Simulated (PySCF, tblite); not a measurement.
**C2H8B2FN: geometry, infrared bands and NMR shifts**

Aim: predict the infrared bands and NMR shifts of C2H8B2FN (`BN(BF)CC`).

The runs use tblite 0.8.0 and PySCF 2.14.0, with density-fitted response routines of our own; the level of theory stands in each step. All values are computed, except where a source is named. Atoms count from 0, in the outputs and in this text.

## (1) The molecule as given

14 atoms, charge 0, multiplicity 1; geometry from: force field or distance geometry start.

Bonds of the start (Å): B0–N1 1.47, N1–B2 1.46, B2–F3 1.47, N1–C4 1.40, C4–C5 1.51, B0–H6 1.20, B0–H7 1.21, B2–H8 1.19, C4–H9 1.12, C4–H10 1.12, C5–H11 1.10, C5–H12 1.12, C5–H13 1.11.

## (2) Geometry optimisation with GFN2-xTB

The job: settings as JSON, then the geometry in Å.

```
{"job": {"kind": "relax", "xc": "GFN2-xTB", "basis": "xTB"}, "charge": 0, "multiplicity": 1}
B     -0.973000    -0.786100     1.053200
N     -0.576500    -0.227900    -0.248900
B     -1.496200     0.655800    -0.953300
F     -1.606700     2.047500    -0.488800
C      0.751600    -0.357900    -0.662000
C      1.676600     0.323500     0.316000
H     -1.597600    -1.810100     1.063500
H     -1.263200    -0.009800     1.937600
H     -2.504400     0.192200    -1.378600
H      0.947600    -0.038600    -1.716200
H      1.036300    -1.440900    -0.652500
H      1.966500     1.311600    -0.084100
H      1.082700     0.465600     1.259400
H      2.555700    -0.325500     0.532500
```

On the command line:

```sh
$ OMP_NUM_THREADS=1 python probes_run.py task.json out
```

One launch serves the whole session: the jobs run in the order shown.

Output:

```text
step      E/eV     max force
  0    -503.32161    3.215
  1    -503.77529    2.307
  2    -503.99725    2.427
  3    -504.10494    0.789
  4    -504.19262    0.552
  5    -504.21912    0.524
  6    -504.24735    0.582
  7    -504.29309    0.651
  8    -504.35745    0.776
  9    -504.42795    0.910
 10    -504.50623    1.011
 11    -504.61094    1.029
 12    -504.74738    1.384
 13    -504.91199    1.659
 14    -505.09265    1.500
 15    -505.26521    1.149
 16    -505.32181    1.713
 17    -505.43743    0.941
 18    -505.49095    0.501
 19    -505.53562    0.613
 20    -505.56997    0.631
 21    -505.60312    0.500
 22    -505.63854    0.405
 23    -505.65593    0.415
 24    -505.68655    0.415
 25    -505.71657    0.582
 26    -505.74620    0.448
 27    -505.76872    0.428
 28    -505.79936    0.490
 29    -505.83171    0.521
 30    -505.87235    0.530
 31    -505.89691    0.457
 32    -505.90643    0.616
 33    -505.92022    0.373
 34    -505.93273    0.383
 35    -505.95373    0.263
 36    -505.96697    0.251
 37    -505.98189    0.276
 38    -505.99493    0.270
 39    -506.00635    0.216
 40    -506.01541    0.220
 41    -506.02331    0.209
 42    -506.02687    0.325
 43    -506.03547    0.257
 44    -506.04160    0.183
 45    -506.05196    0.185
 46    -506.05646    0.213
 47    -506.06136    0.198
 48    -506.06549    0.142
 49    -506.06876    0.118
 50    -506.07105    0.118
 51    -506.07361    0.112
 52    -506.07582    0.103
 53    -506.07737    0.092
 54    -506.07871    0.087
 55    -506.08012    0.101
 56    -506.08136    0.079
 57    -506.08217    0.058
 58    -506.08259    0.048
 59    -506.08292    0.054
 60    -506.08334    0.058
 61    -506.08370    0.039
 62    -506.08397    0.035
 63    -506.08420    0.032
 64    -506.08444    0.031
 65    -506.08465    0.028
 66    -506.08483    0.030
 67    -506.08499    0.032
 68    -506.08522    0.034
 69    -506.08550    0.036
 70    -506.08575    0.042
 71    -506.08593    0.035
 72    -506.08613    0.038
 73    -506.08639    0.045
 74    -506.08670    0.053
 75    -506.08697    0.043
 76    -506.08718    0.041
 77    -506.08735    0.030
 78    -506.08753    0.033
 79    -506.08768    0.029
 80    -506.08775    0.019
 81    -506.08780    0.016
 82    -506.08784    0.016
 83    -506.08787    0.018
 84    -506.08789    0.018
 85    -506.08792    0.012
 86    -506.08794    0.010
```

The steps of the relaxation: (not every step is listed)

```
step  energy from step 0 (eV)  largest force (eV/Å)
   0                   0.0000                3.2150
   1                  -0.4537                2.3071
   2                  -0.6756                2.4268
   3                  -0.7833                0.7890
   4                  -0.8710                0.5516
   5                  -0.8975                0.5245
   6                  -0.9257                0.5822
   7                  -0.9715                0.6509
   8                  -1.0358                0.7762
  15                  -1.9436                1.1488
  22                  -2.3169                0.4045
  29                  -2.5101                0.5211
  36                  -2.6454                0.2508
  43                  -2.7139                0.2569
  50                  -2.7494                0.1183
  57                  -2.7606                0.0579
  64                  -2.7628                0.0311
  71                  -2.7643                0.0351
  78                  -2.7659                0.0327
  81                  -2.7662                0.0161
  82                  -2.7662                0.0159
  83                  -2.7663                0.0185
  84                  -2.7663                0.0180
  85                  -2.7663                0.0124
  86                  -2.7663                0.0099
```

Close pairs (by a distance rule), those that changed most:

```
  bond  before (Å)  after (Å)  change (Å)
 B2–F3       1.471      1.328      -0.143
 N1–C4       1.397      1.466      +0.070
 B0–N1       1.471      1.409      -0.062
 B0–H7       1.212      1.167      -0.045
 N1–B2       1.457      1.415      -0.042
C5–H12       1.124      1.088      -0.036
 B0–H6       1.200      1.170      -0.029
C4–H10       1.120      1.092      -0.028
```

The final coordinates are the input of the step that follows.

## (3) Infrared spectrum with GFN2-xTB

The job: settings as JSON, then the geometry in Å.

```
{"job": {"kind": "ir", "xc": "GFN2-xTB", "basis": "xTB"}, "charge": 0, "multiplicity": 1}
B     -1.270651    -0.935706     0.941532
N     -0.706447    -0.178751    -0.104848
B     -1.406715     0.866833    -0.752843
F     -0.803603     1.542248    -1.724678
C      0.676320    -0.440472    -0.517172
C      1.654941     0.385300     0.312423
H     -0.643084    -1.791401     1.434805
H     -2.358219    -0.694865     1.289906
H     -2.504220     1.168986    -0.488260
H      0.790754    -0.185797    -1.573528
H      0.888597    -1.503964    -0.387959
H      1.461105     1.446491     0.173787
H      1.544219     0.147261     1.368150
H      2.676326     0.173365     0.006519
```

Output:

```text
mode    cm-1     km/mol
  1      49.7      0.27
  2     142.5      1.60
  3     208.2      1.09
  4     230.6      0.71
  5     277.5      4.91
  6     370.6      1.52
  7     393.0      0.71
  8     512.4      0.96
  9     532.0     11.88
 10     748.1    116.02
 11     823.1      6.93
 12     832.8      9.42
 13     856.3    151.94
 14     895.4      8.21
 15    1026.6      0.89
 16    1037.9     10.15
 17    1093.9      5.51
 18    1112.4     16.05
 19    1174.3    101.63
 20    1185.7     38.80
 21    1249.5     74.82
 22    1297.2    104.54
 23    1331.1      7.56
 24    1386.4    553.31
 25    1403.7      3.78
 26    1482.2      0.78
 27    1486.7      3.24
 28    1497.5      1.74
 29    2633.2    121.95
 30    2660.1     67.69
 31    2681.6    209.63
 32    2966.1     22.04
 33    2975.8     30.95
 34    3036.2     32.57
 35    3041.4     29.02
 36    3042.5     27.76
```

Hardware: 1 thread of Intel Xeon at 2.50GHz, shared host.

The strongest bands and the atoms that carry them (share of the mass-weighted mode):

```
cm⁻¹  km/mol                               atoms
 748   116.0                    H8 58 %, B2 36 %
 856   151.9           H6 37 %, H7 34 %, B0 26 %
1174   101.6           H6 21 %, B2 19 %, F3 10 %
1250    74.8                   H10 34 %, H9 27 %
1297   104.5  N1 28 %, B2 23 %, B0 19 %, C4 11 %
1386   553.3           N1 47 %, B2 20 %, B0 17 %
2633   122.0                    H6 79 %, H7 15 %
2682   209.6                    H7 74 %, H6 11 %
```

## (4) Nuclear shieldings: PBE0/pcSseg-1

Same as in step 3 but for these lines:

```diff
@@ -1,2 +1,2 @@
-{"job": {"kind": "ir", "xc": "GFN2-xTB", "basis": "xTB"}, "charge": 0, "multiplicity": 1}
+{"job": {"kind": "nmr", "xc": "PBE0", "basis": "pcSseg-1"}, "charge": 0, "multiplicity": 1}
 B     -1.270651    -0.935706     0.941532
```

With the program's defaults for keys left out, this is: GIAO PBE0/pcSseg-1 NMR shielding, non-relativistic, gas phase.

Output:

```text
coarse grid: 11456 points
cycle   1  E = -284.9897696080  dE =  4.717e-01  |g| = 5.003e-01  |ddm| = 3.032e+00
cycle   2  E = -284.9646044587  dE =  2.517e-02  |g| = 6.714e-01  |ddm| = 7.654e-01
cycle   3  E = -285.0372169510  dE = -7.261e-02  |g| = 5.720e-02  |ddm| = 4.426e-01
cycle   4  E = -285.0377546508  dE = -5.377e-04  |g| = 2.462e-02  |ddm| = 5.485e-02
cycle   5  E = -285.0378794196  dE = -1.248e-04  |g| = 6.523e-03  |ddm| = 2.033e-02
cycle   6  E = -285.0378872879  dE = -7.868e-06  |g| = 2.436e-03  |ddm| = 5.160e-03
final grid: 110408 points
cycle   7  E = -285.0740103861  dE = -4.914e-05  |g| = 9.425e-03  |ddm| = 2.786e-02
cycle   8  E = -285.0739911086  dE =  1.928e-05  |g| = 1.335e-02  |ddm| = 1.626e-02
cycle   9  E = -285.0740308992  dE = -3.979e-05  |g| = 1.280e-03  |ddm| = 9.170e-03
cycle  10  E = -285.0740312184  dE = -3.192e-07  |g| = 3.024e-04  |ddm| = 9.185e-04
cycle  11  E = -285.0740312349  dE = -1.650e-08  |g| = 8.190e-05  |ddm| = 2.346e-04
cycle  12  E = -285.0740312361  dE = -1.206e-09  |g| = 2.872e-05  |ddm| = 7.300e-05
cycle  13  E = -285.0740312362  dE = -1.402e-10  |g| = 5.115e-06  |ddm| = 2.210e-05
converged SCF energy = -285.0740312362

GIAO shielding tensors (ppm)
atom      isotropic    diamagn.    paramagn.     s11        s22        s33       span
  0 B       48.441     197.167    -148.726     11.172     19.901    114.250    103.078
  1 N       67.957     324.965    -257.008    -53.028     22.744    234.155    287.184
  2 B       66.706     193.801    -127.095     41.575     72.212     86.330     44.755
  3 F      248.968     470.569    -221.600     77.249    225.372    444.284    367.035
  4 C      138.906     246.019    -107.114    116.743    131.235    168.739     51.996
  5 C      163.059     248.695     -85.636    143.613    159.076    186.488     42.875
  6 H       26.077      31.320      -5.243     22.631     26.613     28.985      6.354
  7 H       26.280      31.118      -4.837     24.025     26.791     28.025      4.000
  8 H       26.960      30.153      -3.193     24.305     26.724     29.851      5.546
  9 H       27.743      30.886      -3.143     23.968     28.144     31.116      7.147
 10 H       28.454      31.042      -2.589     24.247     27.445     33.670      9.424
 11 H       30.417      30.690      -0.273     26.275     29.965     35.012      8.737
 12 H       30.583      30.768      -0.185     27.004     29.110     35.634      8.630
 13 H       30.530      29.139       1.390     26.655     27.166     37.768     11.113
```

It took 51 s on 1 thread of Intel Xeon at 2.50GHz, shared host; peak memory 0.69 GiB.

Shifts follow as δ = σ(reference) − σ, with reference shieldings (ppm) from runs at the same level and on the same kind of geometry: 1H TMS 31.72, 13C TMS 186.9, 19F CFCl3 170.9, 15N NH3 267.7, 11B BF3·OEt2 100.1. The references are single molecules in the gas phase, so shifts against H2O, NH3, PH3, H3PO4 or CFCl3 are not on the usual liquid scales and can be off by tens of ppm. Atoms listed in one row are averaged.

```
        atoms                         environment  σ (ppm)  δ (ppm)  δ scaled to CDCl3
           C4                 sp3 CH2 bonded to N    138.9     48.0               45.0
           C5                       methyl carbon    163.1     23.9               21.4
       H6, H7     hydrogen on a boron bonded to N    26.18     5.54                  –
           H8  hydrogen on a boron bonded to F, N    26.96     4.76                  –
      H9, H10  hydrogen on an sp3 CH2 bonded to N    28.10     3.62               3.52
H11, H12, H13         hydrogen on a methyl carbon    30.51     1.21               1.24
           B0              boron bonded to N, 2 H     48.4     51.6                  –
           B2             boron bonded to F, N, H     66.7     33.4                  –
           N1           nitrogen bonded to C, 2 B     68.0    199.8                  –
           F3                fluorine bonded to B    249.0    -78.0                  –
```

The scaled column applies a straight-line fit of computed shieldings to shifts measured in CDCl3, and one for carbons that bear F (root-mean-square error 0.16 ppm for H, 1.9 ppm for C).

The run also stored atomic charges by several schemes (e):

```
atoms  Mulliken    IAO  Hirshfeld  ESP fit
   B0      0.16   0.03       0.14     0.19
   N1     -0.62  -0.31      -0.15    -0.29
   B2      0.53   0.42       0.24     0.46
   F3     -0.30  -0.32      -0.13    -0.26
   C4     -0.04  -0.14      -0.01     0.17
   C5     -0.29  -0.42      -0.12    -0.31
```

Mayer bond orders: B0–N1 1.22, N1–B2 1.12, B2–F3 1.09, N1–C4 0.90, C4–C5 1.05.

Orbitals, density, ELF and potential are computed afterwards from the orbital file.

Frontier orbitals at PBE0/pcSseg-1, with the share of their density that lies nearest to each atom:

```
orbital  energy (eV)                                   lies on
   HOMO        -8.69                 N1 47 %; B0 10 %; C5 10 %
   LUMO        -0.89  B0 39 %; B2 19 %; H6, H7 about 12 % each
```

ELF in a plane through or near 6 of the atoms.

Ten even steps from '0' (0.00) to '9' (1.00):
```
0000000000000000000000000000
0000000000000000000000000000
0000000000000000000000000000
0000000000000135541000000000
0000000000001478872000000000
0000000000002785772137510000
0000000000000578853899960000
0000001001000012083999980000
0000699853442137733899720000
0001999984885576772121000000
0001999985885575772111000000
0000699854442248744899730000
0000001011100024392999970000
0000000000000599975999950000
0000000000000999994456410000
0000000000002999993000000000
0000000000000589971000000000
0000000000000000000000000000
0000000000000000000000000000
0000000000000000000000000000
```
The map spans 10.6 Å across and 9.9 Å up, centred on the molecule. Atoms in the plane (x, y in Å): B0 (1.3, -1.3), N1 (0.7, 0.0), B2 (1.4, 1.2), F3 (0.7, 2.3), H6 (0.7, -2.3), H13 (-2.7, 0.0).

On the surface of density 0.002 e/bohr³ the electrostatic potential runs from -0.80 V near F3 to 1.16 V near B2.

## (5) What came out

```
                                                              quantity                       value
                             strongest single infrared mode (GFN2-xTB)       1386 cm⁻¹, 553 km/mol
                                          zero-point energy (GFN2-xTB)               68.2 kcal/mol
                                13C shifts against TMS (PBE0/pcSseg-1)              48.0, 23.9 ppm
1H shifts against TMS (PBE0/pcSseg-1, means over atoms taken as alike)  5.54, 4.76, 3.62, 1.21 ppm
                           11B shifts against BF3·OEt2 (PBE0/pcSseg-1)              51.6, 33.4 ppm
                                15N shifts against NH3 (PBE0/pcSseg-1)                   199.8 ppm
                              19F shifts against CFCl3 (PBE0/pcSseg-1)                   -78.0 ppm
                                 surface potential, least and greatest          -0.80 V and 1.16 V
```

**Reading.** Over 86 steps the energy fell by 2.766 eV; of the close pairs, B2–F3 changed most, 1.471 to 1.328 Å. No mode is imaginary among the 36: a minimum at this level. The strongest single mode, at 1386 cm⁻¹, has its largest shares on N1, B2 and B0 (the list is cut at 3 atoms). Unscaled tight-binding wavenumbers are off by several per cent, some by more. Its intensities can rank the bands wrongly. The most deshielded carbon is C4 (sp3 CH2 bonded to N), at 48.0 ppm: deshielded by the electronegative neighbour. At PBE0/pcSseg-1: The largest span, 367 ppm, is at F3, where the paramagnetic term is -222 ppm. By nearest atom (PBE0/pcSseg-1), the HOMO sits on N1 47 %; B0 10 % and the LUMO on B0 39 %; B2 19 %.
